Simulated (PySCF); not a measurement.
# C₆H₈ClF: a tour of settings, part 2 of 2

PySCF 2.14.0. Atoms count from 0. Earlier steps stand in the parts before.

## Step 5: Nuclear shieldings: PBE0/pcSseg-1

The job: settings as JSON, then the geometry in Å.

```
{"job": {"kind": "nmr", "xc": "PBE0", "basis": "pcSseg-1", "pop": true, "scf": {"level_shift": 0.3}}, "charge": 0, "multiplicity": 1}
C      1.744049    -1.096628    -0.375949
C      1.482313     0.134583     0.047876
C      0.188393     0.803991     0.117891
C      0.126289     2.100030     0.429229
C     -1.091992     0.053474    -0.125247
Cl    -1.136945    -0.650564    -1.774512
C     -1.340039    -1.059399     0.892027
F     -1.652305    -0.489278     2.100673
H      0.992244    -1.771642    -0.745610
H      2.755109    -1.467637    -0.387728
H      2.304599     0.758043     0.376380
H     -0.807070     2.632507     0.489366
H      1.015021     2.669139     0.641117
H     -1.935940     0.748388    -0.079765
H     -0.455592    -1.680694     1.052171
H     -2.195735    -1.675370     0.598155
```

Method: GIAO PBE0/pcSseg-1 NMR shielding, non-relativistic, gas phase.

The program printed:

```text
final grid: 133576 points
cycle   1  E = -792.7483116395  dE =  1.014e+00  |g| = 6.796e-01  |ddm| = 3.535e+00
cycle   2  E = -792.7977143454  dE = -4.940e-02  |g| = 6.092e-01  |ddm| = 1.028e+00
cycle   3  E = -792.8533507785  dE = -5.564e-02  |g| = 1.369e-01  |ddm| = 2.952e-01
cycle   4  E = -792.8576922800  dE = -4.342e-03  |g| = 3.632e-02  |ddm| = 1.538e-01
cycle   5  E = -792.8579268905  dE = -2.346e-04  |g| = 6.061e-03  |ddm| = 4.209e-02
cycle   6  E = -792.8579415158  dE = -1.463e-05  |g| = 3.095e-03  |ddm| = 1.502e-02
cycle   7  E = -792.8579448519  dE = -3.336e-06  |g| = 9.383e-04  |ddm| = 5.819e-03
cycle   8  E = -792.8579453699  dE = -5.181e-07  |g| = 3.556e-04  |ddm| = 2.691e-03
cycle   9  E = -792.8579454773  dE = -1.074e-07  |g| = 1.716e-04  |ddm| = 1.231e-03
cycle  10  E = -792.8579455026  dE = -2.531e-08  |g| = 7.342e-05  |ddm| = 5.462e-04
cycle  11  E = -792.8579455086  dE = -5.986e-09  |g| = 3.708e-05  |ddm| = 2.694e-04
cycle  12  E = -792.8579455101  dE = -1.493e-09  |g| = 1.724e-05  |ddm| = 1.225e-04
cycle  13  E = -792.8579455105  dE = -3.540e-10  |g| = 1.023e-05  |ddm| = 5.966e-05
level shift removed, Fock matrix diagonalised once more
converged SCF energy = -792.8579455105

GIAO shielding tensors (ppm)
atom      isotropic    diamagn.    paramagn.     s11        s22        s33       span
  0 C       60.440     256.010    -195.570    -46.541     58.626    169.235    215.776
  1 C       46.138     251.313    -205.175    -65.895     60.591    143.718    209.613
  2 C       35.941     259.242    -223.301    -78.301     32.448    153.676    231.977
  3 C       55.336     251.577    -196.241    -44.945     68.066    142.887    187.832
  4 C      120.844     244.979    -124.136    103.758    120.596    138.177     34.420
  5 Cl     799.473    1147.834    -348.361    601.445    756.887   1040.088    438.643
  6 C      100.245     242.151    -141.906     66.741     80.240    153.754     87.013
  7 F      397.431     472.355     -74.924    359.267    375.752    457.273     98.006
  8 H       25.550      32.155      -6.605     22.172     23.972     30.506      8.333
  9 H       25.991      28.457      -2.466     24.670     24.881     28.422      3.753
 10 H       25.249      31.198      -5.949     23.016     24.530     28.200      5.184
 11 H       25.958      30.914      -4.956     22.303     25.093     30.477      8.174
 12 H       26.214      30.567      -4.353     23.431     25.048     30.164      6.733
 13 H       27.105      31.554      -4.449     23.152     26.415     31.747      8.596
 14 H       26.359      29.169      -2.810     22.460     26.972     29.646      7.186
 15 H       26.955      28.603      -1.648     22.168     29.240     29.459      7.292
```

Run time: 30 s. Hardware: 1 thread of Arm Neoverse V1, shared host; peak memory 0.86 GiB.

This run: δ C2 151.0, C1 140.8, C3 131.6, C0 126.5, H10 6.47, H8 6.17 ppm.

## Step 6: Excited states and response: OPBE/pcSseg-0

The job, as its differences from that of step 5:

```diff
@@ -1,2 +1,2 @@
-{"job": {"kind": "nmr", "xc": "PBE0", "basis": "pcSseg-1", "pop": true, "scf": {"level_shift": 0.3}}, "charge": 0, "multiplicity": 1}
+{"job": {"kind": "uv", "xc": "OPBE", "basis": "pcSseg-0", "nstates": 25, "ntriplets": 0, "tda": true, "scf": {"guess": "huckel", "damp": 0.1}}, "charge": 0, "multiplicity": 1}
 C      1.744049    -1.096628    -0.375949
```

Method: TDA OPBE/pcSseg-0, vertical, gas phase, core orbitals frozen in the response.

The program printed:

```text
damping 0.10 in the first 6 cycles
final grid: 133576 points
cycle   1  E = -772.6062797177  dE =  1.605e+01  |g| = 7.712e+00  |ddm| = 2.079e+01
cycle   2  E = -718.6569739711  dE =  5.395e+01  |g| = 9.448e+00  |ddm| = 5.753e+01
cycle   3  E = -659.5284650504  dE =  5.913e+01  |g| = 1.035e+01  |ddm| = 7.369e+01
cycle   4  E = -657.3235535862  dE =  2.205e+00  |g| = 7.834e+00  |ddm| = 8.800e+01
cycle   5  E = -642.6106919961  dE =  1.471e+01  |g| = 9.766e+00  |ddm| = 9.749e+01
cycle   6  E = -616.0131894720  dE =  2.660e+01  |g| = 7.614e+00  |ddm| = 1.138e+02
cycle   7  E = -590.1630902830  dE =  2.585e+01  |g| = 8.860e+00  |ddm| = 1.288e+02
cycle   8  E = -748.3301774150  dE = -1.582e+02  |g| = 5.702e+00  |ddm| = 9.637e+01
cycle   9  E = -775.2996414170  dE = -2.697e+01  |g| = 6.792e+00  |ddm| = 5.623e+01
cycle  10  E = -788.4675762156  dE = -1.317e+01  |g| = 3.467e+00  |ddm| = 1.738e+01
cycle  11  E = -783.0496308972  dE =  5.418e+00  |g| = 4.612e+00  |ddm| = 1.126e+01
cycle  12  E = -789.0298031292  dE = -5.980e+00  |g| = 2.866e+00  |ddm| = 1.056e+01
cycle  13  E = -791.4865137392  dE = -2.457e+00  |g| = 1.573e+00  |ddm| = 4.319e+00
cycle  14  E = -791.6447951534  dE = -1.583e-01  |g| = 1.158e+00  |ddm| = 3.380e+00
cycle  15  E = -791.8202367213  dE = -1.754e-01  |g| = 7.725e-01  |ddm| = 1.902e+00
cycle  16  E = -791.9701278890  dE = -1.499e-01  |g| = 1.492e-01  |ddm| = 1.104e+00
cycle  17  E = -791.9733338481  dE = -3.206e-03  |g| = 1.167e-01  |ddm| = 3.350e-01
cycle  18  E = -791.9770825267  dE = -3.749e-03  |g| = 3.140e-02  |ddm| = 1.615e-01
cycle  19  E = -791.9773229371  dE = -2.404e-04  |g| = 9.018e-03  |ddm| = 4.200e-02
cycle  20  E = -791.9773423540  dE = -1.942e-05  |g| = 2.676e-03  |ddm| = 1.522e-02
cycle  21  E = -791.9773440220  dE = -1.668e-06  |g| = 9.985e-04  |ddm| = 5.791e-03
cycle  22  E = -791.9773442913  dE = -2.694e-07  |g| = 1.055e-04  |ddm| = 1.509e-03
cycle  23  E = -791.9773442935  dE = -2.206e-09  |g| = 5.547e-05  |ddm| = 2.182e-04
cycle  24  E = -791.9773442943  dE = -7.753e-10  |g| = 1.290e-05  |ddm| = 7.521e-05
converged SCF energy = -791.9773442943

Static polarisability (au): isotropic 68.056, principal 48.663 63.163 92.343

Singlet excitations
state   eV       nm        f      main configurations
  1   5.1247    241.9   0.00214   H-1->L 0.96
  2   5.2162    237.7   0.01053   H-2->L 0.89
  3   5.5553    223.2   0.04453   H-3->L 0.54, H->L+1 0.18, H->L 0.17
  4   5.7875    214.2   0.03612   H-3->L 0.39, H->L+1 0.36, H-4->L 0.12
  5   6.2452    198.5   0.09367   H-4->L 0.60, H-5->L 0.20, H->L 0.12
  6   6.5786    188.5   0.31885   H->L 0.29, H->L+1 0.27, H-1->L+1 0.17
  7   6.8779    180.3   0.07236   H-1->L+1 0.67, H-6->L 0.10
  8   6.9825    177.6   0.00112   H-2->L+1 0.81, H-6->L 0.10
  9   7.0980    174.7   0.07673   H-6->L 0.36, H-5->L 0.21, H-2->L+1 0.12
 10   7.1288    173.9   0.01854   H-6->L 0.42, H->L+2 0.28, H-5->L 0.22
 11   7.2415    171.2   0.01977   H-3->L+1 0.94
 12   7.8286    158.4   0.00109   H->L+3 0.90
 13   7.8823    157.3   0.03677   H-7->L 0.51, H-4->L+1 0.33
 14   7.9558    155.8   0.07989   H-4->L+1 0.43, H-7->L 0.40
 15   8.0895    153.3   0.00586   H-8->L 0.80
 16   8.1993    151.2   0.00713   H->L+4 0.66, H-8->L 0.14, H-5->L+1 0.09
 17   8.3317    148.8   0.09187   H-5->L+1 0.58, H->L+4 0.17
 18   8.5052    145.8   0.00404   H-1->L+2 0.54, H-6->L+1 0.38
 19   8.5475    145.1   0.01072   H->L+5 0.75, H-6->L+1 0.10
 20   8.5936    144.3   0.01372   H-1->L+2 0.26, H-6->L+1 0.24, H-9->L 0.18
 21   8.6772    142.9   0.00294   H-9->L 0.68, H-2->L+2 0.15, H-6->L+1 0.09
 22   8.7518    141.7   0.00458   H-2->L+2 0.41, H-1->L+3 0.37
 23   8.8204    140.6   0.01848   H-1->L+3 0.56, H-2->L+2 0.24
 24   8.8618    139.9   0.00023   H-2->L+3 0.97
 25   8.9282    138.9   0.00187   H->L+6 0.96
```

Wall time 24 s (1 thread of Arm Neoverse V1, shared host); peak memory 0.49 GiB.

This run: HOMO -6.29 eV, LUMO -2.12 eV; lowest singlet 5.12 eV.

## Step 7: Comparing the runs: NMR shifts

Shifts (ppm) of some atoms, chosen among heavy atoms and hydrogens apart, with basis size and wall time:

| run | C2 | C1 | C3 | C0 | H8 | H15 | F7 | functions | time |
| --- | --- | --- | --- | --- | --- | --- | --- | --- | --- |
| OPBE/pcSseg-1 | 142.8 | 133.6 | 124.3 | 119.7 | 6.24 | 4.84 | -233.5 | 183 | 54 s |
| PBE0/pcSseg-1 | 151.0 | 140.8 | 131.6 | 126.5 | 6.17 | 4.76 | -226.5 | 183 | 30 s |

## Step 8: Side by side: electronic excitations

Excitations and ground-state properties, with basis size and wall time:

| run | lowest singlet (eV) | brightest (eV) | f | gap (eV) | α (Å³) | μ (D) | functions | time |
| --- | --- | --- | --- | --- | --- | --- | --- | --- |
| B97-2/def2-SVPD | 5.55 | 5.55 | 0.318 | 5.61 | 13.14 | 0.82 | 234 | 60 s |
| OPBE/pcSseg-0 | 5.12 | 6.58 | 0.319 | 4.17 | 10.08 | 0.89 | 92 | 24 s |

## Step 9: What came out

This closing draws on all 2 parts.

| quantity | value |
| --- | --- |
| largest coupling of the table (KT2/aug-cc-pVDZ) | 1J(C,F) C6–F7, -182.4 Hz |
| 13C shifts against TMS (OPBE/pcSseg-1) | 142.8, 133.6, 124.3, 119.7, 85.3, 64.6 ppm |
| 1H shifts against TMS (OPBE/pcSseg-1) | 6.50, 6.24, 5.76, 5.74, 5.52, 5.41, 4.84, 4.61 ppm |
| 19F shifts against CFCl3 (OPBE/pcSseg-1) | -233.5 ppm |
| shieldings of Cl (OPBE/pcSseg-1) | Cl5 785.5 ppm |
| surface potential, least and greatest | -0.87 V and 1.03 V |
| lowest singlet (B97-2/def2-SVPD) | 5.55 eV (223 nm), f = 0.318 |
| range of the shift of C2 | 142.8 to 151.0 ppm |
| range of the lowest singlet | 5.12 to 5.55 eV |

Single values in the summary come from the first run of each kind that ended normally (KT2/aug-cc-pVDZ; OPBE/pcSseg-1; B97-2/def2-SVPD), which need not be the best level. In the run at KT2/aug-cc-pVDZ, the largest coupling of the table is C6–F7, -182.4 Hz, of which the Fermi-contact term gives -220.2 Hz. Couplings across rotatable bonds belong to this one conformer; where others are populated, the observed values are averages. At OPBE/pcSseg-1: Shielding is most anisotropic at Cl5 (span 450 ppm, paramagnetic term -363 ppm). At OPBE/pcSseg-1, counted by nearest atom on the grid, the HOMO lies on C0, C3 about 26 % each; C1 16 %, the LUMO on C3 26 %; C0, C2 about 17 % each. The lowest singlet, at 5.55 eV, is HOMO→LUMO 0.84 and is bright. The lowest singlet runs from 5.12 eV (OPBE/pcSseg-0) to 5.55 eV (B97-2/def2-SVPD), while the orbital gap spans 4.17 to 5.61 eV. The lowest state need not be the same one in every run. The runs solved for a few states only, so the brightest column depends on that window. Couplings from bases without tight functions are rough.
